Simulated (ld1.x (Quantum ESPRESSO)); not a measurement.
# A PAW potential for europium, from input to tests

Aim: build the potential from the settings below, then test how well it stands in for the atom: other configurations, scattering, ghost states and the plane-wave cutoff that it needs.

Program: ld1.x (Quantum ESPRESSO) 7.5. Reference atom: PBE, scalar-relativistic, spherical and spin-unpolarised. All values are calculated.

## (1) The atom and the settings

The settings as typed:

* element: europium (Eu, Z = 63)
* type: PAW
* frozen core: [Kr] 4d10
* valence charge: 17
* reference configuration: 4f7 5s2 5p6 5d0 6s2 6p0
* partial waves: 5s (bound): rcut 2.20, rcutus 2.50 bohr; 6s (bound): rcut 2.20, rcutus 2.50 bohr; 5p (bound): rcut 2.15, rcutus 2.80 bohr; 6p (bound, empty): rcut 2.15, rcutus 2.80 bohr; 5d (bound, empty): rcut 3.20, rcutus 3.75 bohr; 5d channel at 4.85 Ry: rcut 3.20, rcutus 3.75 bohr; 4f (bound): rcut 1.25, rcutus 1.60 bohr; 4f channel at 0.15 Ry: rcut 1.25, rcutus 1.60 bohr
* local potential: all-electron potential smoothed inside 3.60 bohr (lloc = -1)
* core correction: Bessel-smoothed model core inside 1.60 bohr
* augmentation charge: PSQ, inside the norm-conserving radii

The outer shells as boxes (Hund's rule for the drawing; the calculation is spin-unpolarised):

```
[Kr] core
4d [↑↓][↑↓][↑↓][↑↓][↑↓]
4f [↑ ][↑ ][↑ ][↑ ][↑ ][↑ ][↑ ]
5s [↑↓]
5p [↑↓][↑↓][↑↓]
5d [  ][  ][  ][  ][  ]
6s [↑↓]
6p [  ][  ][  ]
```

An earlier all-electron run gives the scale for the radii.

All-electron outer shells of the reference configuration (PBE, scalar-relativistic, ld1.x):

```tsv
shell	level (eV)	outermost node (bohr)	outermost maximum (bohr)
4p	-258.32	0.30	0.55
4d	-134.83	0.27	0.57
5s	-44.66	0.67	1.23
5p	-23.77	0.72	1.41
6s	-3.62	1.67	3.60
4f	-2.72	–	0.60
5d	-1.56	0.82	2.16
6p	-1.20	2.02	4.93
```

## (2) Generation

Eu.in reads:

```
 &input
   title='Eu', zed=63., rel=1, dft='PBE', iswitch=3,
   config='[Xe] 4f7 5d0 6s2 6p0',
   nld=4, rlderiv=4.05, eminld=-5.0, emaxld=5.0, deld=0.02
 /
 &inputp
   pseudotype=3, lpaw=.true., tm=.true., lloc=-1, rcloc=3.60,
   nlcc=.true., new_core_ps=.true., rcore=1.60,
   which_augfun='PSQ', rmatch_augfun_nc=.true.,
   file_pseudopw='Eu.UPF', file_wfcaegen='ae.wfc', file_wfcncgen='nc.wfc', file_beta='beta', file_chi='chi', file_wfcusgen='us.wfc'
 /
8
5S  1  0   2.00   0.00  2.20  2.50  0.0
6S  2  0   2.00   0.00  2.20  2.50  0.0
5P  2  1   6.00   0.00  2.15  2.80  0.0
6P  3  1   0.00   0.00  2.15  2.80  0.0
5D  3  2   0.00   0.00  3.20  3.75  0.0
5D  3  2   0.00   4.85  3.20  3.75  0.0
4F  4  3   7.00   0.00  1.25  1.60  0.0
4F  4  3   0.00   0.15  1.25  1.60  0.0
 &test
   configts(1)='4f7 5s2 5p6 5d0 6s2 6p0'
 /
```

Run with:

```console
$ ld1.x < Eu.in > Eu.out
```

What the program wrote to Eu.out (without the banner and most projector matrices):

```text
     Program LD1 v.7.5
     --------------------------- All-electron run ----------------------------

     Eu
     scalar relativistic calculation

     atomic number is 63.00
     dft =PBE   lsd =0 sic =0 latt =0  beta=0.20 tr2=1.0E-14
     Exchange-correlation= PBE
                           (   1   4   3   4   0   0   0)
     mesh =1261 r(mesh) = 100.16965 a.u. xmin = -7.00 dx = 0.01250
     1 Ry =  13.60569312 eV, c = 137.03599908

     n l     nl                  e(Ry)          e(Ha)          e(eV)
     1 0     1S 1( 2.00)     -3555.2366     -1777.6183    -48371.4578
     2 0     2S 1( 2.00)      -583.8115      -291.9057     -7943.1601
     2 1     2P 1( 6.00)      -520.1192      -260.0596     -7076.5819
     3 0     3S 1( 2.00)      -128.4701       -64.2351     -1747.9252
     3 1     3P 1( 6.00)      -108.6520       -54.3260     -1478.2859
     4 0     4S 1( 2.00)       -25.5039       -12.7520      -346.9986
     4 1     4P 1( 6.00)       -18.9862        -9.4931      -258.3200
     3 2     3D 1(10.00)       -82.1721       -41.0860     -1118.0082
     5 0     5S 1( 2.00)        -3.2828        -1.6414       -44.6643
     5 1     5P 1( 6.00)        -1.7473        -0.8736       -23.7732
     4 2     4D 1(10.00)        -9.9095        -4.9548      -134.8257
     4 3     4F 1( 7.00)        -0.1997        -0.0998        -2.7164
     5 2     5D 1( 0.00)        -0.1144        -0.0572        -1.5568
     6 0     6S 1( 2.00)        -0.2663        -0.1331        -3.6227
     6 1     6P 1( 0.00)        -0.0879        -0.0440        -1.1962

     final scf error:  7.6E-16 reached in  30 iterations

     Etot =  -21688.134433 Ry,  -10844.067217 Ha, -295082.101508 eV

     Ekin =   23237.148930 Ry,   11618.574465 Ha,  316157.517392 eV
     Encl =  -52865.583343 Ry,  -26432.791672 Ha, -719272.903739 eV
     Eh   =    8424.299131 Ry,    4212.149565 Ha,  114618.428746 eV
     Exc  =    -483.999150 Ry,    -241.999575 Ha,   -6585.143907 eV

     normalization and overlap integrals

     s(1S/1S) =  1.000000  <r> =   0.0223  <r2> =    0.0007  r(max) =   0.0142
     s(2S/2S) =  1.000000  <r> =   0.0951  <r2> =    0.0107  r(max) =   0.0806
     s(2P/2P) =  1.000000  <r> =   0.0839  <r2> =    0.0086  r(max) =   0.0652
     s(3S/3S) =  1.000000  <r> =   0.2495  <r2> =    0.0711  r(max) =   0.2275
     s(3P/3P) =  1.000000  <r> =   0.2480  <r2> =    0.0713  r(max) =   0.2247
     s(4S/4S) =  1.000000  <r> =   0.5660  <r2> =    0.3615  r(max) =   0.5256
     s(4P/4P) =  1.000000  <r> =   0.5994  <r2> =    0.4086  r(max) =   0.5526
     s(3D/3D) =  1.000000  <r> =   0.2259  <r2> =    0.0600  r(max) =   0.1839
     s(5S/5S) =  1.000000  <r> =   1.3808  <r2> =    2.1470  r(max) =   1.2298
     s(5P/5P) =  1.000000  <r> =   1.6302  <r2> =    3.0277  r(max) =   1.4111
     s(4D/4D) =  1.000000  <r> =   0.6541  <r2> =    0.4967  r(max) =   0.5737
     s(4F/4F) =  1.000000  <r> =   0.9778  <r2> =    1.3493  r(max) =   0.5956
     s(5D/5D) =  1.000000  <r> =   3.3753  <r2> =   14.4915  r(max) =   2.1584
     s(6S/6S) =  1.000000  <r> =   4.2666  <r2> =   20.7166  r(max) =   3.6034
     s(6P/6P) =  1.000000  <r> =   6.0331  <r2> =   41.9713  r(max) =   4.9252

     ------------------------ End of All-electron run ------------------------

     --------------------- Generating PAW atomic setup --------------------

      Generating local potential from pseudized AE potential:
      Matching radius rcloc =   3.6000

      Local pseudo, rcloc= 3.603 Estimated cut-off energy=     1.82 Ry

      Computing core charge for nlcc:

       r > 1.62 : true rho core
      Core charge pseudized with two Bessel functions
      Integrated core pseudo-charge :   2.27
      Wfc-us  5S rcutus= 2.477  Estimated cut-off energy=     9.24 Ry
      Wfc-us  6S rcutus= 2.477  Estimated cut-off energy=    18.80 Ry
      Wfc-us  5P rcutus= 2.806  Estimated cut-off energy=    10.98 Ry
      Wfc-us  6P rcutus= 2.806  Estimated cut-off energy=    20.52 Ry
      Wfc-us  5D rcutus= 3.788  Estimated cut-off energy=     7.98 Ry
      Wfc-us  5D rcutus= 3.788  Estimated cut-off energy=    15.22 Ry
      Wfc-us  4F rcutus= 1.619  Estimated cut-off energy=    60.72 Ry
      Wfc-us  4F rcutus= 1.619  Estimated cut-off energy=    67.79 Ry

     Required augmentation: PSQ   radius:    3.750000
      Problem with multipole  3  1:  6  2 l3=  3      0.0000137
      Problem with multipole  6  2:  6  2 l3=  2     -0.0000661
      Problem with multipole  6  2:  6  2 l3=  4     -0.0006680

     Q pseudized with Bessel functions
     Expected ecutrho=     357.4320 due to l1=  3   l2=  3

     Estimated PAW energy = -641.978197 Ryd

     The PAW screened D coefficients
    -2.58039    -0.38263     0.00000     0.00000     0.00000     0.00000
     0.00000     0.00000
    -0.38263    -0.52244     0.00000     0.00000     0.00000     0.00000
     0.00000     0.00000
     0.00000     0.00000    -1.97759    -0.47793     0.00000     0.00000
     0.00000     0.00000
     0.00000     0.00000    -0.47793    -0.54041     0.00000     0.00000
     0.00000     0.00000
     0.00000     0.00000     0.00000     0.00000    -0.26588     0.10540
     0.00000     0.00000
     0.00000     0.00000     0.00000     0.00000     0.10540     0.57195
     0.00000     0.00000
     0.00000     0.00000     0.00000     0.00000     0.00000     0.00000
    -3.24416    -1.53545
     0.00000     0.00000     0.00000     0.00000     0.00000     0.00000
    -1.53545    -0.77808

     The PAW descreened D coefficients (US)
    -2.40885    -0.80782     0.00000     0.00000     0.00000     0.00000
     0.00000     0.00000
    -0.80782    -3.95341     0.00000     0.00000     0.00000     0.00000
     0.00000     0.00000
     0.00000     0.00000    -1.49483    -0.64675     0.00000     0.00000
     0.00000     0.00000
     0.00000     0.00000    -0.64675    -1.43874     0.00000     0.00000
     0.00000     0.00000
     0.00000     0.00000     0.00000     0.00000     0.08031     0.63491
     0.00000     0.00000
     0.00000     0.00000     0.00000     0.00000     0.63491     2.56236
     0.00000     0.00000
     0.00000     0.00000     0.00000     0.00000     0.00000     0.00000
    -1.66204    -0.62828
     0.00000     0.00000     0.00000     0.00000     0.00000     0.00000
    -0.62828    -0.25932

     ------------------- End of pseudopotential generation -------------------

     [... the all-electron block is printed once more ...]


     Computing logarithmic derivative in   4.05778
     Computing logarithmic derivative in   4.05778
     Computing the partial wave expansion
     R is outside the sphere for l=    0 j= 0.00
     R is outside the sphere for l=    0 j= 0.00
     R is outside the sphere for l=    1 j= 0.00
     R is outside the sphere for l=    1 j= 0.00
     R is outside the sphere for l=    2 j= 0.00
     R is outside the sphere for l=    2 j= 0.00
     R is outside the sphere for l=    3 j= 0.00
     R is outside the sphere for l=    3 j= 0.00

     ---------------------- Testing the pseudopotential ----------------------

     Eu
     scalar relativistic calculation

     atomic number is 63.00   valence charge is 17.00
     dft = SLA  PW   PBX  PBC   lsd =0 sic =0 latt =0  beta=0.20 tr2=1.0E-14
     mesh =1261 r(mesh) = 100.16965 xmin = -7.00 dx = 0.01250

     n l     nl             e AE (Ry)        e PS (Ry)    De AE-PS (Ry)
     4 3     4F   1( 7.00)       -0.19965       -0.19967        0.00001
     1 0     5S   1( 2.00)       -3.28277       -3.28277        0.00001
     2 1     5P   1( 6.00)       -1.74730       -1.74731        0.00002
     3 2     5D   1( 0.00)       -0.11443       -0.11443        0.00001
     2 0     6S   1( 2.00)       -0.26626       -0.26630        0.00004
     3 1     6P   1( 0.00)       -0.08792       -0.08793        0.00001

     eps = 9.1E-16  iter = 17

     Etot =  -21688.134433 Ry,  -10844.067217 Ha, -295082.101508 eV
     Etotps =  -641.978208 Ry,    -320.989104 Ha,   -8734.558489 eV

     Ekin =     369.545105 Ry,     184.772552 Ha,    5027.917290 eV
     Encl =    -704.759634 Ry,    -352.379817 Ha,   -9588.743305 eV
     Ehrt =     177.235336 Ry,      88.617668 Ha,    2411.409591 eV
     Ecxc =    -483.999015 Ry,    -241.999507 Ha,   -6585.142065 eV
     (Ecc =      -2.582318 Ry,      -1.291159 Ha,     -35.134223 eV)

     ---------------------- End of pseudopotential test ----------------------
```

Wall time 2.4 s (1 thread of Neoverse-N1, shared host). This counts the later configuration tests of the new file too.

All-electron and pseudo partial waves u(r) = r·R(r), from the program's wave files:

| r (bohr) | 6s AE | 6s PS |
| --- | --- | --- |
| 0.188 | 0.1030 | 0.2440 |
| 0.375 | -0.1225 | 0.4473 |
| 0.562 | -0.0915 | 0.5808 |
| 0.750 | 0.0962 | 0.6286 |
| 0.938 | 0.2212 | 0.5913 |
| 1.125 | 0.2440 | 0.4863 |
| 1.312 | 0.1917 | 0.3391 |
| 1.500 | 0.0973 | 0.1763 |
| 1.688 | -0.0128 | 0.0214 |
| 1.875 | -0.1215 | -0.1115 |
| 2.062 | -0.2205 | -0.2196 |
| 2.250 | -0.3062 | -0.3065 |
| 2.438 | -0.3767 | -0.3767 |
| 2.625 | -0.4324 | -0.4324 |
| 2.812 | -0.4750 | -0.4750 |
| 3.000 | -0.5061 | -0.5061 |
| 3.188 | -0.5272 | -0.5272 |
| 3.375 | -0.5397 | -0.5397 |
| 3.562 | -0.5450 | -0.5450 |
| 3.750 | -0.5440 | -0.5440 |
| 3.938 | -0.5377 | -0.5377 |
| 4.125 | -0.5270 | -0.5270 |
| 4.312 | -0.5128 | -0.5128 |
| 4.500 | -0.4956 | -0.4956 |
| 4.688 | -0.4762 | -0.4762 |
| 4.875 | -0.4553 | -0.4553 |

## (3) Configuration tests

Eu.test.in reads:

```
 &input
   title='Eu', zed=63., rel=1, dft='PBE', iswitch=2,
   config='[Xe] 4f7 5d0 6s2 6p0'
 /
 &test
   file_pseudo='Eu.UPF', nconf=8,
   configts(1)='4f7 5s2 5p6 5d0 6s2 6p0',
   configts(2)='4f7 5s2 5p6 5d0 6s1 6p0',
   configts(3)='4f7 5s2 5p6 5d0 6s0 6p0',
   configts(4)='4f6 5s2 5p6 5d0 6s0 6p0',
   configts(5)='4f7 5s2 5p6 5d0 6s1 6p1',
   configts(6)='4f7 5s2 5p6 5d0 6s1.5 6p0',
   configts(7)='4f7 5s1 5p6 5d0 6s2 6p0',
   configts(8)='4f7 5s2 5p6 5d1 6s0 6p0'
 /
```

Run with:

```console
$ ld1.x < Eu.test.in > Eu.test.out
```

Eu.test.out, the pseudopotential blocks:

```text
     ---------------------- Testing the pseudopotential ----------------------

     Eu
     scalar relativistic calculation

     atomic number is 63.00   valence charge is 17.00
     dft =SLA  PW   PBX  PBC   lsd =0 sic =0 latt =0  beta=0.20 tr2=1.0E-14
     mesh =1261 r(mesh) = 100.16965 xmin = -7.00 dx = 0.01250

     n l     nl             e AE (Ry)        e PS (Ry)    De AE-PS (Ry)
     4 3     4F   1( 7.00)       -0.19965       -0.19967        0.00001
     1 0     5S   1( 2.00)       -3.28277       -3.28277        0.00001
     2 1     5P   1( 6.00)       -1.74730       -1.74731        0.00002
     3 2     5D   1( 0.00)       -0.11443       -0.11443        0.00001
     2 0     6S   1( 2.00)       -0.26626       -0.26630        0.00004
     3 1     6P   1( 0.00)       -0.08792       -0.08793        0.00001

     eps = 9.0E-16  iter = 17

     Etot =  -21688.134426 Ry,  -10844.067213 Ha, -295082.101416 eV
     Etotps =  -641.978208 Ry,    -320.989104 Ha,   -8734.558489 eV

     Ekin =     369.545104 Ry,     184.772552 Ha,    5027.917283 eV
     Encl =    -704.759633 Ry,    -352.379816 Ha,   -9588.743289 eV
     Ehrt =     177.235335 Ry,      88.617668 Ha,    2411.409582 eV
     Ecxc =    -483.999015 Ry,    -241.999507 Ha,   -6585.142065 eV
     (Ecc =      -2.582318 Ry,      -1.291159 Ha,     -35.134223 eV)

     ---------------------- End of pseudopotential test ----------------------
```

7 tests gave no usable energy difference (4f7 5s2 5p6 5d0 6s1 6p0; 4f7 5s2 5p6 5d0 6s0 6p0; 4f6 5s2 5p6 5d0 6s0 6p0; 4f7 5s2 5p6 5d0 6s1 6p1; others); the test run stopped with "negative rho".

## (4) Logarithmic derivatives

Taken from the files of the generation run. The phase is arctan(r·u′/u) with u = r·R, unwrapped, with energies in Ry. A pole is an energy at which the radial function vanishes at the test radius. The pseudo phase is shifted by a multiple of π to meet the all-electron one at the reference energy. Levels narrower than the energy grid can be missing from the poles. The last column is the largest difference on the grid between −1 and +1 Ry.

| channel | radius (bohr) | reference (Ry) | poles AE | poles PS | window around the reference with phases within 0.05 rad (Ry) | largest difference near zero (rad) |
| --- | --- | --- | --- | --- | --- | --- |
| s | 4.06 | -0.27 | -3.29, 0.53, 4.22 | -3.29, 0.53, 4.18 | the whole range | 0.001 |
| p | 4.06 | -0.09 | -1.73, 1.25 | -1.73, 1.25 | below 2.8 | 0.000 |
| d | 4.06 | -0.11 | 0.14, 2.63 | 0.20, 3.64 | -0.2 to 0.1 | 0.582 |
| f | 4.06 | -0.20 | -0.18, 1.84, 4.79 | -0.18, 1.89 | below 2.5 | 0.012 |

Phases (rad) along the scan:

| E (Ry) | d AE | d PS | p AE | p PS |
| --- | --- | --- | --- | --- |
| -5.00 | 1.460 | 1.461 | 1.456 | 1.456 |
| -4.48 | 1.453 | 1.455 | 1.449 | 1.449 |
| -3.96 | 1.446 | 1.448 | 1.441 | 1.441 |
| -3.44 | 1.436 | 1.440 | 1.430 | 1.430 |
| -2.92 | 1.425 | 1.429 | 1.416 | 1.416 |
| -2.40 | 1.409 | 1.415 | 1.395 | 1.395 |
| -1.88 | 1.387 | 1.395 | 1.336 | 1.336 |
| -1.36 | 1.351 | 1.365 | -1.791 | -1.791 |
| -0.84 | 1.278 | 1.301 | -1.876 | -1.876 |
| -0.32 | 0.887 | 0.938 | -2.112 | -2.112 |
| 0.20 | -1.629 | -1.572 | -3.724 | -3.724 |
| 0.72 | -1.964 | -1.740 | -4.550 | -4.550 |
| 1.24 | -3.605 | -1.864 | -4.711 | -4.710 |
| 1.76 | -4.501 | -2.144 | -4.807 | -4.805 |
| 2.28 | -4.656 | -3.492 | -4.935 | -4.930 |
| 2.80 | -4.734 | -4.412 | -5.443 | -5.402 |
| 3.32 | -4.805 | -4.627 | -7.402 | -7.380 |
| 3.84 | -4.919 | -4.771 | -7.697 | -7.693 |
| 4.36 | -5.452 | -5.193 | -7.785 | -7.784 |
| 4.88 | -7.461 | -7.460 | -7.833 | -7.834 |

## (5) Cutoff and ghost test in a Bessel basis

A separate test, outside the generator: the pseudo-atom's Hamiltonian at the reference potential is diagonalised in spherical Bessel functions j_l(qr) that vanish at 20 bohr, with q² up to the cutoff.

All-electron valence levels (Ry): 5s -3.2828, 6s -0.2663, 5p -1.7473, 6p -0.0879, 5d -0.1144, 4f -0.1996. The lowest levels of each channel (Ry) by cutoff; the last column sums, over occupied levels, occupation times the distance from the level at 400 Ry. A positive value at high cutoff is not a bound level.

| cutoff (Ry) | s #1 | s #2 | p #1 | p #2 | d #1 | f #1 | Σ f·Δε (mRy) |
| --- | --- | --- | --- | --- | --- | --- | --- |
| 8 | -3.2804 | -0.2384 | -1.7427 | -0.0691 | -0.1143 | 0.0920 | 2130.0 |
| 15 | -3.2825 | -0.2652 | -1.7471 | -0.0868 | -0.1144 | 0.0920 | 2045.3 |
| 21 | -3.2827 | -0.2661 | -1.7473 | -0.0876 | -0.1144 | 0.0919 | 2041.7 |
| 35 | -3.2828 | -0.2662 | -1.7473 | -0.0878 | -0.1144 | -0.1372 | 437.3 |
| 45 | -3.2828 | -0.2662 | -1.7473 | -0.0878 | -0.1144 | -0.1944 | 37.1 |
| 55 | -3.2828 | -0.2662 | -1.7473 | -0.0879 | -0.1144 | -0.1987 | 7.1 |
| 60 | -3.2828 | -0.2663 | -1.7473 | -0.0879 | -0.1144 | -0.1987 | 6.9 |
| 80 | -3.2828 | -0.2663 | -1.7473 | -0.0879 | -0.1144 | -0.1995 | 1.3 |
| 90 | -3.2828 | -0.2663 | -1.7473 | -0.0879 | -0.1144 | -0.1996 | 0.8 |
| 110 | -3.2828 | -0.2663 | -1.7473 | -0.0879 | -0.1144 | -0.1996 | 0.4 |
| 400 | -3.2828 | -0.2663 | -1.7473 | -0.0879 | -0.1144 | -0.1997 | 0.0 |

The sum stays within 10 mRy from 55 Ry and within 1 mRy from 90 Ry. The sum leaves out empty levels, which can need more. Ghost test: no level below the all-electron spectrum of its channel (s, p, d, f tested).

## (6) Summary of results

| quantity | value |
| --- | --- |
| cutoffs for 10 and 1 mRy, occupied levels | 55 Ry and 90 Ry |
| bound ghosts | none found |
| configuration tests | no usable energy difference |
| largest phase difference near zero energy, channels read | 0.582 rad |
| lowest eigenvalue of the overlap (Bessel basis) | 0.083 (p) |
| density cutoff estimated by the generator | 357 Ry |

What this shows: The test run broke off, so later configurations gave nothing; no test gave an energy difference. By its cutoff, 55 Ry for the looser tolerance, it is of middling hardness. The slowest occupied level is 4f: taken alone it needs 60 Ry to come within 1 mRy, against 18 Ry for 6s. The Bessel-basis test finds no level below the valence levels. Of the channels read, d scatters worst near zero energy, by up to 0.58 rad. All of this concerns the isolated atom, not yet a solid.
